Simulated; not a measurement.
**C9H27ClSi4: relaxing the atoms**

The task, for C9H27ClSi4: one run (relaxing the atoms).

Computed with an electronic-structure code (DFT PBE, Gaussian basis def2-SVP, unless a step's input says otherwise).

**1. Starting point**

Bond lengths (14 of 40 bonds, heavy atoms first): C1–Si2 1.867 Å, Si2–C3 1.867 Å, Si2–C4 1.866 Å, Si2–Si5 2.240 Å, Si5–Cl6 2.092 Å, Si5–Si7 2.240 Å, Si7–C8 1.867 Å, Si7–C9 1.867 Å, Si7–C10 1.866 Å, Si5–Si11 2.240 Å, Si11–C12 1.866 Å, Si11–C13 1.867 Å, Si11–C14 1.867 Å, C1–H15 1.109 Å. Angles (14 of 78 angles, heavy atoms first): C1–Si2–C3 109.3°, C1–Si2–C4 108.2°, C1–Si2–Si5 109.5°, C3–Si2–C4 109.2°, C3–Si2–Si5 110.6°, C4–Si2–Si5 110.0°, Si2–Si5–Cl6 108.4°, Si2–Si5–Si7 110.6°, Si2–Si5–Si11 110.6°, Cl6–Si5–Si7 108.4°, Cl6–Si5–Si11 108.4°, Si7–Si5–Si11 110.5°, Si5–Si7–C8 109.5°, Si5–Si7–C9 110.6°.

Coordinates:

```xyz
41

C     2.8288    1.4911   -1.4893
Si    2.0684    0.1104   -0.4885
C     2.4858    0.3516    1.3149
C     2.7956   -1.5047   -1.0752
Si   -0.1510    0.1051   -0.7890
Cl   -0.5412    0.3764   -2.8268
Si   -1.1017    1.7884    0.3418
C    -2.8170    2.0978   -0.3277
C    -1.2122    1.3780    2.1595
C    -0.1005    3.3481    0.1254
Si   -1.0251   -1.8582   -0.1584
C    -2.8801   -1.7147   -0.0167
C    -0.3237   -2.3904    1.4876
C    -0.6362   -3.1547   -1.4446
H     3.9310    1.4690   -1.3678
H     2.5732    1.3544   -2.5600
H     2.4418    2.4684   -1.1402
H     1.9866   -0.4296    1.9221
H     2.1432    1.3521    1.6461
H     3.5841    0.2781    1.4503
H     2.4786   -1.6939   -2.1213
H     2.4465   -2.3300   -0.4234
H     3.9023   -1.4474   -1.0292
H    -2.7535    2.3321   -1.4100
H    -3.2717    2.9554    0.2090
H    -3.4474    1.1990   -0.1817
H    -1.8858    0.5103    2.3053
H    -1.6177    2.2519    2.7090
H    -0.2042    1.1329    2.5496
H     0.8862    3.2295    0.6156
H    -0.6392    4.1980    0.5919
H     0.0405    3.5491   -0.9564
H    -3.3118   -2.7167    0.1828
H    -3.1392   -1.0340    0.8185
H    -3.2932   -1.3168   -0.9661
H     0.7647   -2.5733    1.3873
H    -0.4971   -1.5973    2.2421
H    -0.8228   -3.3254    1.8142
H    -1.0440   -2.8350   -2.4253
H     0.4602   -3.2880   -1.5273
H    -1.1010   -4.1171   -1.1483
```

**2. Relaxing the atoms: C9H27ClSi4**

input.yaml

```yaml
relax:
  f_tol: 0.001
  max_steps: 200
crystal:
  periodic: [false, false, false]
  atoms:
    - { symbol: C, position_ang: [2.8288, 1.4911, -1.4893] }
    - { symbol: Si, position_ang: [2.0684, 0.1104, -0.4885] }
    - { symbol: C, position_ang: [2.4858, 0.3516, 1.3149] }
    - { symbol: C, position_ang: [2.7956, -1.5047, -1.0752] }
    - { symbol: Si, position_ang: [-0.151, 0.1051, -0.789] }
    - { symbol: Cl, position_ang: [-0.5412, 0.3764, -2.8268] }
    - { symbol: Si, position_ang: [-1.1017, 1.7884, 0.3418] }
    - { symbol: C, position_ang: [-2.817, 2.0978, -0.3277] }
    - { symbol: C, position_ang: [-1.2122, 1.378, 2.1595] }
    - { symbol: C, position_ang: [-0.1005, 3.3481, 0.1254] }
    - { symbol: Si, position_ang: [-1.0251, -1.8582, -0.1584] }
    - { symbol: C, position_ang: [-2.8801, -1.7147, -0.0167] }
    - { symbol: C, position_ang: [-0.3237, -2.3904, 1.4876] }
    - { symbol: C, position_ang: [-0.6362, -3.1547, -1.4446] }
    - { symbol: H, position_ang: [3.931, 1.469, -1.3678] }
    - { symbol: H, position_ang: [2.5732, 1.3544, -2.56] }
    - { symbol: H, position_ang: [2.4418, 2.4684, -1.1402] }
    - { symbol: H, position_ang: [1.9866, -0.4296, 1.9221] }
    - { symbol: H, position_ang: [2.1432, 1.3521, 1.6461] }
    - { symbol: H, position_ang: [3.5841, 0.2781, 1.4503] }
    - { symbol: H, position_ang: [2.4786, -1.6939, -2.1213] }
    - { symbol: H, position_ang: [2.4465, -2.33, -0.4234] }
    - { symbol: H, position_ang: [3.9023, -1.4474, -1.0292] }
    - { symbol: H, position_ang: [-2.7535, 2.3321, -1.41] }
    - { symbol: H, position_ang: [-3.2717, 2.9554, 0.209] }
    - { symbol: H, position_ang: [-3.4474, 1.199, -0.1817] }
    - { symbol: H, position_ang: [-1.8858, 0.5103, 2.3053] }
    - { symbol: H, position_ang: [-1.6177, 2.2519, 2.709] }
    - { symbol: H, position_ang: [-0.2042, 1.1329, 2.5496] }
    - { symbol: H, position_ang: [0.8862, 3.2295, 0.6156] }
    - { symbol: H, position_ang: [-0.6392, 4.198, 0.5919] }
    - { symbol: H, position_ang: [0.0405, 3.5491, -0.9564] }
    - { symbol: H, position_ang: [-3.3118, -2.7167, 0.1828] }
    - { symbol: H, position_ang: [-3.1392, -1.034, 0.8185] }
    - { symbol: H, position_ang: [-3.2932, -1.3168, -0.9661] }
    - { symbol: H, position_ang: [0.7647, -2.5733, 1.3873] }
    - { symbol: H, position_ang: [-0.4971, -1.5973, 2.2421] }
    - { symbol: H, position_ang: [-0.8228, -3.3254, 1.8142] }
    - { symbol: H, position_ang: [-1.044, -2.835, -2.4253] }
    - { symbol: H, position_ang: [0.4602, -3.288, -1.5273] }
    - { symbol: H, position_ang: [-1.101, -4.1171, -1.1483] }
basis:
  gaussian: { orbitals: def2-SVP }
hamiltonian:
  xc: pbe
```

On the command line:

```bash
$ dft run input.yaml --threads 12 --pin off --max-ram 16384MiB --backend cpu --events-out ev --progress --plain --runs-dir out
```

Output, cut to the lines that bear on the results:

```text
Warning: RAYON_NUM_THREADS=12 ignored (pool sized by the plan → 12); use --threads N
[...]
Functional definition: PBE
[...]
3967 factors; their error is unknown
[...]
mean field -53754.69085976 eV, -1975.4484528579 hartree, gradient 5.0e-5 eV, S^2 0.000000; 0 other end points of the search recorded, 0 dependent functions left out
[...]
reference -53754.69091915 eV, -1975.4484550406 hartree; 77, 77 occupied and 274, 274 virtual orbitals, 3967 factors
relax step   1: F+E_penalty+E_count = -53754.69085976 eV  Δ(F+E_penalty+E_count) = +0.000e0 eV  max|allowed force component| = 9.907e-1 eV/Å  Δτ_max = 0.0000 Å  (31 SCF iters, accepted)
[...]
relax step   5: F+E_penalty+E_count = -53755.27658710 eV  Δ(F+E_penalty+E_count) = -2.295e-3 eV  max|allowed force component| = 4.205e-2 eV/Å  Δτ_max = 0.0245 Å  (31 SCF iters, accepted)
[...]
relax step   9: F+E_penalty+E_count = -53755.28282632 eV  Δ(F+E_penalty+E_count) = -2.672e-4 eV  max|allowed force component| = 8.466e-3 eV/Å  Δτ_max = 0.0184 Å  (31 SCF iters, accepted)
[...]
relax step  13: F+E_penalty+E_count = -53755.28337651 eV  Δ(F+E_penalty+E_count) = -3.018e-5 eV  max|allowed force component| = 8.806e-3 eV/Å  Δτ_max = 0.0125 Å  (31 SCF iters, accepted)
[...]
relax step  17: F+E_penalty+E_count = -53755.28342892 eV  Δ(F+E_penalty+E_count) = -6.806e-7 eV  max|allowed force component| = 7.488e-4 eV/Å  Δτ_max = 0.0012 Å  (23 SCF iters, accepted)
[...]
Atom 25 at    -3.559680     1.269388    -0.040608 Å, force     0.000006    -0.000061    -0.000046 eV/Å
Atom 26 at    -1.859198     0.750577     2.540740 Å, force    -0.000022    -0.000036    -0.000008 eV/Å
Atom 27 at    -1.732058     2.519340     2.802164 Å, force    -0.000029     0.000024    -0.000103 eV/Å
Atom 28 at    -0.248676     1.514478     2.739058 Å, force    -0.000077    -0.000002    -0.000065 eV/Å
Atom 29 at     0.822640     3.500327     0.538575 Å, force     0.000007    -0.000094     0.000085 eV/Å
Atom 30 at    -0.718670     4.415367     0.459257 Å, force     0.000033     0.000038    -0.000023 eV/Å
Atom 31 at    -0.040854     3.667382    -1.026028 Å, force     0.000002    -0.000019    -0.000043 eV/Å
Atom 32 at    -3.488914    -2.838901     0.016220 Å, force     0.000046    -0.000009    -0.000070 eV/Å
Atom 33 at    -3.365412    -1.187698     0.707115 Å, force    -0.000002     0.000089     0.000087 eV/Å
Atom 34 at    -3.370099    -1.416215    -1.073175 Å, force     0.000042     0.000024    -0.000113 eV/Å
Atom 35 at     0.573347    -2.743274     1.615025 Å, force     0.000000     0.000051    -0.000026 eV/Å
Atom 36 at    -0.793746    -1.878611     2.389704 Å, force    -0.000008    -0.000046    -0.000055 eV/Å
Atom 37 at    -0.996617    -3.575916     1.849233 Å, force    -0.000032     0.000007    -0.000099 eV/Å
Atom 38 at    -0.857788    -2.848821    -2.464599 Å, force     0.000016    -0.000063     0.000036 eV/Å
Atom 39 at     0.474445    -3.463230    -1.436588 Å, force     0.000037     0.000063     0.000027 eV/Å
Atom 40 at    -1.154779    -4.214359    -1.330939 Å, force     0.000020     0.000057     0.000060 eV/Å
Dipole moment:     0.083831    -0.057825     0.434939 e Å
```

Wall time 2.7 min (12 threads of Arm Neoverse N1, shared host); peak memory 1.1 GiB.

The steps of the relaxation:

| step | E - E(step 1) (eV) | largest force component (eV/Å) |
| --- | --- | --- |
| 1 | 0.0000 | 0.9907 |
| 2 | -0.5389 | 0.2919 |
| 3 | -0.5724 | 0.1939 |
| 4 | -0.5834 | 0.0509 |
| 5 | -0.5857 | 0.0420 |
| 6 | -0.5895 | 0.0460 |
| 7 | -0.5909 | 0.0411 |
| 8 | -0.5917 | 0.0152 |
| 9 | -0.5920 | 0.0085 |
| 10 | -0.5922 | 0.0157 |
| 11 | -0.5899 | 0.0810 |
| 12 | -0.5925 | 0.0098 |
| 13 | -0.5925 | 0.0088 |
| 14 | -0.5926 | 0.0027 |
| 15 | -0.5926 | 0.0015 |
| 16 | -0.5926 | 0.0007 |
| 17 | -0.5926 | 0.0007 |
| 18 | -0.5926 | 0.0004 |

Step 1 is the start. Step 11 was tried and not accepted.

Before: Bond lengths (14 of 40 bonds, heavy atoms first): C1–Si2 1.867 Å, Si2–C3 1.867 Å, Si2–C4 1.866 Å, Si2–Si5 2.240 Å, Si5–Cl6 2.092 Å, Si5–Si7 2.240 Å, Si7–C8 1.867 Å, Si7–C9 1.867 Å, Si7–C10 1.866 Å, Si5–Si11 2.240 Å, Si11–C12 1.866 Å, Si11–C13 1.867 Å, Si11–C14 1.867 Å, C1–H15 1.109 Å. Angles (14 of 78 angles, heavy atoms first): C1–Si2–C3 109.3°, C1–Si2–C4 108.2°, C1–Si2–Si5 109.5°, C3–Si2–C4 109.2°, C3–Si2–Si5 110.6°, C4–Si2–Si5 110.0°, Si2–Si5–Cl6 108.4°, Si2–Si5–Si7 110.6°, Si2–Si5–Si11 110.6°, Cl6–Si5–Si7 108.4°, Cl6–Si5–Si11 108.4°, Si7–Si5–Si11 110.5°, Si5–Si7–C8 109.5°, Si5–Si7–C9 110.6°.

After: Bond lengths (14 of 40 bonds, heavy atoms first): C1–Si2 1.899 Å, Si2–C3 1.904 Å, Si2–C4 1.901 Å, Si2–Si5 2.375 Å, Si5–Cl6 2.160 Å, Si5–Si7 2.375 Å, Si7–C8 1.899 Å, Si7–C9 1.904 Å, Si7–C10 1.901 Å, Si5–Si11 2.375 Å, Si11–C12 1.901 Å, Si11–C13 1.904 Å, Si11–C14 1.899 Å, C1–H15 1.110 Å. Angles (14 of 78 angles, heavy atoms first): C1–Si2–C3 110.4°, C1–Si2–C4 108.9°, C1–Si2–Si5 108.3°, C3–Si2–C4 109.6°, C3–Si2–Si5 109.7°, C4–Si2–Si5 110.0°, Si2–Si5–Cl6 104.2°, Si2–Si5–Si7 114.2°, Si2–Si5–Si11 114.2°, Cl6–Si5–Si7 104.2°, Cl6–Si5–Si11 104.2°, Si7–Si5–Si11 114.2°, Si5–Si7–C8 108.3°, Si5–Si7–C9 109.7°.

**3. The runs side by side**

```
step  energy (eV)  charge  2S+1 typed  ⟨S²⟩  dipole (D)     time
   2   -53755.283       0           1  0.00        2.15  2.7 min
```

In words: The values hold for the settings typed; their convergence was not tested in this session.
